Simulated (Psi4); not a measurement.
# UHF/3-21G run of CH2F3Si (SMILES [CH2][Si](F)(F)F), part 2 of 2

Psi4 1.11. Earlier steps stand in the parts before.

## (3) The singlet cation, same level

The input, job.json:

```json
{
 "schema_name": "qcschema_input",
 "schema_version": 1,
 "molecule": {
  "schema_name": "qcschema_molecule",
  "schema_version": 2,
  "symbols": ["C", "Si", "F", "F", "F", "H", "H"],
  "geometry": [-1.30731253, 0.75910298, 1.4428059, 0.8369597, -0.49302955, -0.91368258, 0.01776343, 0.33731611, -3.65510827, 0.93617032, -3.47331662, -0.90914724, 3.62241601, 0.45599091, -0.4471092, -3.27130489, 1.16444924, 1.0246095, -0.71885182, 1.12079656, 3.37146038],
  "molecular_charge": 1,
  "molecular_multiplicity": 1,
  "fix_symmetry": "c1"
 },
 "driver": "gradient",
 "model": {
  "method": "hf",
  "basis": "3-21G"
 },
 "keywords": {
  "puream": true,
  "e_convergence": 1e-09,
  "d_convergence": 1e-08,
  "scf_type": "pk",
  "scf_properties": ["WIBERG_LOWDIN_INDICES", "QUADRUPOLE", "LOWDIN_CHARGES"]
 }
}
```

On the command line:

```console
$ psi4 --qcschema job.json -n 1 --memory 2200MB
```

stdout:

```text
Psi4 1.11 release

gradient() will perform analytic gradient computation.

   => Loading Basis Set <=

    Name: 3-21G
    Role: ORBITAL
    Keyword: BASIS

         ---------------------------------------------------------
                                   SCF
                              RHF Reference
                        1 Threads,   2098 MiB Core
         ---------------------------------------------------------

  ==> Geometry <==

    Molecular point group: c1
    Full point group: C1

    Geometry (in Bohr), charge = 1, multiplicity = 1:

       Center              X                  Y                   Z               Mass
    ------------   -----------------  -----------------  -----------------  -----------------
         C           -2.223079729185     1.297522847594     2.443190103127    12.000000000000
         SI          -0.078807499185     0.045390317594     0.086701623127    27.976926534650
         F           -0.898003769185     0.875735977594    -2.654724066873    18.998403162730
         F            0.020403120815    -2.934896752406     0.091236963127    18.998403162730
         F            2.706648810815     0.994410777594     0.553275003127    18.998403162730
         H           -4.187072089185     1.702869107594     2.024993703127     1.007825032230
         H           -1.634619019185     1.659216427594     4.371844583127     1.007825032230

  Running in c1 symmetry.

  Rotational constants: A =      0.13589  B =      0.12945  C =      0.12626 [cm^-1]
  Rotational constants: A =   4073.99846  B =   3880.88861  C =   3785.11701 [MHz]
  Nuclear repulsion =  252.903389428086939

  Charge       = 1
  Multiplicity = 1
  Electrons    = 48
  Nalpha       = 24
  Nbeta        = 24

  ==> Algorithm <==

  SCF Algorithm Type is PK.
  DIIS enabled.
  MOM disabled.
  Fractional occupation disabled.
  Guess Type is SAD.
  Energy threshold   = 1.00e-09
  Density threshold  = 1.00e-08
  Integral threshold = 1.00e-12

  ==> Primary Basis <==

  Basis Set: 3-21G
    Blend: 3-21G
    Number of shells: 31
    Number of basis functions: 53
    Number of Cartesian functions: 53
    Spherical Harmonics?: true
    Max angular momentum: 1

  ==> Integral Setup <==

  Using in-core PK algorithm.
   Calculation information:
      Number of atoms:                   7
      Number of AO shells:              31
      Number of primitives:             57
      Number of atomic orbitals:        53
      Number of basis functions:        53

      Integral cutoff                 1.00e-12
      Number of threads:                 1

  Performing in-core PK
  Using 2049192 doubles for integral storage.
  We computed 98415 shell quartets total.
  Whereas there are 123256 unique shell quartets.

  ==> DiskJK: Disk-Based J/K Matrices <==

    J tasked:                  Yes
    K tasked:                  Yes
    wK tasked:                  No
    Memory [MiB]:             1573
    Schwarz Cutoff:          1E-12

  Minimum eigenvalue in the overlap matrix is 4.3866100052E-02.
  Reciprocal condition number of the overlap matrix is 1.1652548716E-02.
    Using symmetric orthogonalization.

  ==> Pre-Iterations <==

  SCF Guess: Superposition of Atomic Densities via on-the-fly atomic UHF (no occupation information).

   -------------------------
    Irrep   Nso     Nmo
   -------------------------
     A         53      53
   -------------------------
    Total      53      53
   -------------------------

  ==> Iterations <==

                        Total Energy        Delta E     RMS |[F,P]|

   @RHF iter SAD:  -621.82802768548902   -6.21828e+02   0.00000e+00
   @RHF iter   1:  -622.57899735034653   -7.50970e-01   9.68129e-03 ADIIS/DIIS
   @RHF iter   2:  -622.68358679774803   -1.04589e-01   5.67382e-03 ADIIS/DIIS
   @RHF iter   3:  -622.70768601391467   -2.40992e-02   5.75938e-04 ADIIS/DIIS
   @RHF iter   4:  -622.70846045338192   -7.74439e-04   1.58593e-04 ADIIS/DIIS
   @RHF iter   5:  -622.70853220730862   -7.17539e-05   5.08628e-05 DIIS
   @RHF iter   6:  -622.70854248584305   -1.02785e-05   1.12400e-05 DIIS
   @RHF iter   7:  -622.70854278208662   -2.96244e-07   4.10031e-06 DIIS
   @RHF iter   8:  -622.70854281248398   -3.03974e-08   6.18184e-07 DIIS
   @RHF iter   9:  -622.70854281399738   -1.51340e-09   1.17308e-07 DIIS
   @RHF iter  10:  -622.70854281407003   -7.26459e-11   3.72308e-08 DIIS
   @RHF iter  11:  -622.70854281408174   -1.17097e-11   1.53653e-08 DIIS
   @RHF iter  12:  -622.70854281408481   -3.06954e-12   6.62060e-09 DIIS
  Energy and wave function converged.

  ==> Post-Iterations <==

    Orbital Energies [Eh]
    ---------------------

    Doubly Occupied:

       1A    -68.725445     2A    -26.387006     3A    -26.382750
       4A    -26.382192     5A    -11.646844     6A     -6.515007
       7A     -4.613066     8A     -4.612855     9A     -4.612382
      10A     -1.835994    11A     -1.800159    12A     -1.799074
      13A     -1.315133    14A     -1.036992    15A     -0.992471
      16A     -0.949062    17A     -0.918509    18A     -0.914460
      19A     -0.856187    20A     -0.855686    21A     -0.845266
      22A     -0.844140    23A     -0.841428    24A     -0.833927

    Virtual:

      25A     -0.342382    26A     -0.042366    27A     -0.033996
      28A      0.044203    29A      0.068371    30A      0.074678
      31A      0.120067    32A      0.204110    33A      0.346127
      34A      0.376137    35A      0.376937    36A      0.642800
      37A      0.665745    38A      0.717114    39A      0.950731
      40A      0.971897    41A      1.402314    42A      1.962408
      43A      1.975584    44A      2.046622    45A      2.117022
      46A      2.120175    47A      2.186323    48A      2.191545
      49A      2.274482    50A      2.302317    51A      3.473065
      52A      3.529839    53A      3.879029

    Final Occupation by Irrep:
              A
    DOCC [    24 ]
    NA   [    24 ]
    NB   [    24 ]

  @RHF Final Energy:  -622.70854281408481

   => Energetics <=

    Nuclear Repulsion Energy =            252.9033894280869390
    One-Electron Energy =               -1358.1917883099097253
    Two-Electron Energy =                 482.5798560677379783
    Total Energy =                       -622.7085428140848080

Computation Completed

Properties will be evaluated at   0.000000,   0.000000,   0.000000 [a0]

Properties computed using the SCF density matrix

 Multipole Moments:

 ------------------------------------------------------------------------------------
     Multipole            Electronic (a.u.)      Nuclear  (a.u.)        Total (a.u.)
 ------------------------------------------------------------------------------------

 L = 1.  Multiply by 2.5417464519 to convert [e a0] to [Debye]
 Dipole X            :          1.1346083           -3.8020410           -2.6674327
 Dipole Y            :         -0.6692667            2.1999371            1.5306704
 Dipole Z            :         -1.2444110            4.1778927            2.9334817
 Magnitude           :                                                    4.2501134

 L = 2.  Multiply by 1.3450342976 to convert [e a0^2] to [Debye ang]
 Quadrupole XX       :       -141.2094867          123.1379752          -18.0715115
 Quadrupole XY       :          6.9794071          -10.5922529           -3.6128458
 Quadrupole XZ       :          6.7299207          -13.3591778           -6.6292571
 Quadrupole YY       :       -131.6887273          109.1074667          -22.5812606
 Quadrupole YZ       :         -7.4352319           11.3959689            3.9607370
 Quadrupole ZZ       :       -142.1981723          125.3919078          -16.8062645
 Traceless XX        :         -2.8440246            3.9255253            1.0815007
 Traceless YY        :          6.6767348          -10.1049832           -3.4282484
 Traceless ZZ        :         -3.8327102            6.1794579            2.3467477

 ------------------------------------------------------------------------------------
  Lowdin Charges: (a.u.)
   Center  Symbol    Alpha    Beta     Spin     Total
       1     C     2.95170  2.95170  0.00000  0.09661
       2    SI     6.30104  6.30104  0.00000  1.39791
       3     F     4.66422  4.66422  0.00000 -0.32845
       4     F     4.66092  4.66092  0.00000 -0.32184
       5     F     4.66393  4.66393  0.00000 -0.32786
       6     H     0.37902  0.37902  0.00000  0.24197
       7     H     0.37917  0.37917  0.00000  0.24166

  Total alpha = 24.00000, Total beta = 24.00000, Total charge =  1.00000

  Wiberg Bond Indices using Orthogonal Lowdin Orbitals:

  Irrep: 1 Size: 7 x 7

                 1                   2                   3                   4                   5

    1     0.00000000000000     0.79629858744344     0.04571038093483     0.05615146098946     0.04670856435379
    2     0.79629858744344     0.00000000000000     1.00081399853818     1.00239449469823     1.00091641999546
    3     0.04571038093483     1.00081399853818     0.00000000000000     0.04992915121882     0.05028395044853
    4     0.05615146098946     1.00239449469823     0.04992915121882     0.00000000000000     0.04988560894457
    5     0.04670856435379     1.00091641999546     0.05028395044853     0.04988560894457     0.00000000000000
    6     0.92054605264747     0.02469575564546     0.00170277498117     0.00096787419907     0.00313215264723
    7     0.92056624141970     0.02465067933821     0.00337189265797     0.00095132671464     0.00165625539346

                 6                   7

    1     0.92054605264747     0.92056624141970
    2     0.02469575564546     0.02465067933821
    3     0.00170277498117     0.00337189265797
    4     0.00096787419907     0.00095132671464
    5     0.00313215264723     0.00165625539346
    6     0.00000000000000     0.01067439802898
    7     0.01067439802898     0.00000000000000

  Atomic Valences:

 #  #
 Irrep: 1
      1:    2.785981287788697
      2:    3.849769935658995
      3:    1.151812148779504
      4:    1.160279916764791
      5:    1.152582951783043
      6:    0.961719008149383
      7:    0.961870793552967

	total time  =          0 seconds =       0.00 minutes

         ------------------------------------------------------------
                                   SCF GRAD
         ------------------------------------------------------------

  ==> Geometry <==

    Molecular point group: c1
    Full point group: C1

    Geometry (in Bohr), charge = 1, multiplicity = 1:

       Center              X                  Y                   Z               Mass
    ------------   -----------------  -----------------  -----------------  -----------------
         C           -2.223079729185     1.297522847594     2.443190103127    12.000000000000
         SI          -0.078807499185     0.045390317594     0.086701623127    27.976926534650
         F           -0.898003769185     0.875735977594    -2.654724066873    18.998403162730
         F            0.020403120815    -2.934896752406     0.091236963127    18.998403162730
         F            2.706648810815     0.994410777594     0.553275003127    18.998403162730
         H           -4.187072089185     1.702869107594     2.024993703127     1.007825032230
         H           -1.634619019185     1.659216427594     4.371844583127     1.007825032230

  Nuclear repulsion =  252.903389428086939

  ==> Basis Set <==

  Basis Set: 3-21G
    Blend: 3-21G
    Number of shells: 31
    Number of basis functions: 53
    Number of Cartesian functions: 53
    Spherical Harmonics?: true
    Max angular momentum: 1

  ==> DirectJKGrad: Integral-Direct SCF Gradients <==

    Gradient:                    1
    J tasked:                  Yes
    K tasked:                  Yes
    wK tasked:                  No
    Integrals threads:           1
    Schwarz Cutoff:          1E-12

  -Total Gradient:
     Atom            X                  Y                   Z
    ------   -----------------  -----------------  -----------------
       1        0.042656768723    -0.021801581730    -0.047284239237
       2       -0.069010098190     0.039856937277     0.075869665548
       3        0.013410966805    -0.011705030130     0.001972297445
       4        0.012468047916     0.009016636623    -0.014069502327
       5       -0.002957251530    -0.012565616353    -0.012833685389
       6        0.001315199373    -0.001406156045    -0.002246123166
       7        0.002116366904    -0.001395189642    -0.001408412875

	total time  =          1 seconds =       0.02 minutes

    Psi4 run time: 0:00:00.84
```

The result, in JSON:

```text
{
 "driver": "gradient",
 "model": {
  "method": "hf",
  "basis": "3-21G"
 },
 "success": true,
 "return_result": [0.04265676872301355, -0.021801581729832445, -0.04728423923713351, -0.06901009819011363, 0.039856937277140875, 0.07586966554828711, 0.013410966804670618, -0.011705030130239866, 0.001972297445075377, 0.012468047916247558, 0.009016636622500018, -0.014069502326619123, -0.002957251530015109, -0.012565616352839384, -0.012833685389446056, 0.0013151993727292255, -0.0014061560450461252, -0.002246123166108907, 0.0021163669038228305, -0.0013951896422177978, -0.0014084128747784974],
 "properties": {
  "calcinfo_nbasis": 53,
  "calcinfo_nmo": 53,
  "calcinfo_nalpha": 24,
  "calcinfo_nbeta": 24,
  "calcinfo_natom": 7,
  "nuclear_repulsion_energy": 252.90338942808694,
  "return_energy": -622.7085428140848,
  "return_gradient": [0.04265676872301355, -0.021801581729832445, -0.04728423923713351, -0.06901009819011363, 0.039856937277140875, 0.07586966554828711, 0.013410966804670618, -0.011705030130239866, 0.001972297445075377, 0.012468047916247558, 0.009016636622500018, -0.014069502326619123, -0.002957251530015109, -0.012565616352839384, -0.012833685389446056, 0.0013151993727292255, -0.0014061560450461252, -0.002246123166108907, 0.0021163669038228305, -0.0013951896422177978, -0.0014084128747784974],
  "scf_one_electron_energy": -1358.1917883099097,
  "scf_two_electron_energy": 482.579856067738,
  "scf_dipole_moment": [-2.667432742626926, 1.5306703570713398, 2.9334817169447103],
  "scf_total_energy": -622.7085428140848,
  "scf_total_gradient": [0.04265676872301355, -0.021801581729832445, -0.04728423923713351, -0.06901009819011363, 0.039856937277140875, 0.07586966554828711, 0.013410966804670618, -0.011705030130239866, 0.001972297445075377, 0.012468047916247558, 0.009016636622500018, -0.014069502326619123, -0.002957251530015109, -0.012565616352839384, -0.012833685389446056, 0.0013151993727292255, -0.0014061560450461252, -0.002246123166108907, 0.0021163669038228305, -0.0013951896422177978, -0.0014084128747784974],
  "scf_iterations": 12
 }
}
```

Wall time 1.7 s (1 thread of Intel Xeon 6975P-C (Granite Rapids), shared host); peak memory 0.19 GiB.

## (4) Summary of results

The summary covers parts 1 to 2.

At UHF/3-21G:

| quantity | value |
| --- | --- |
| doublet CH2F3Si: total energy | -623.10171 Eh |
| doublet CH2F3Si: dipole moment | 3.03 D |
| doublet CH2F3Si: HOMO energy (highest over α and β) | -12.23 eV |
| doublet CH2F3Si: LUMO energy (lowest over α and β) | 1.64 eV |
| doublet CH2F3Si: ⟨S²⟩ | 0.760 |
| doublet CH2F3Si: largest force on an atom | 1.231 eV/Å |
| singlet cation: total energy | -622.70854 Eh |
| singlet cation: HOMO energy | -22.69 eV |
| singlet cation: LUMO energy | -9.32 eV |
| singlet cation: HOMO–LUMO gap | 13.38 eV |
| singlet cation: largest force on an atom | 5.658 eV/Å |
| vertical ionisation energy (to the singlet cation) | 10.699 eV |

**Reading.** Removing an electron at fixed nuclei costs 10.70 eV (1032 kJ/mol). The largest force (doublet CH2F3Si) is 1.23 eV/Å: the shape isn't a stationary point for this species at this level. Only the singlet of the ionised species was computed; a triplet could lie lower. Mulliken charges (doublet CH2F3Si) run from -0.98 on C1 to +2.02 on Si2; they depend strongly on the basis.
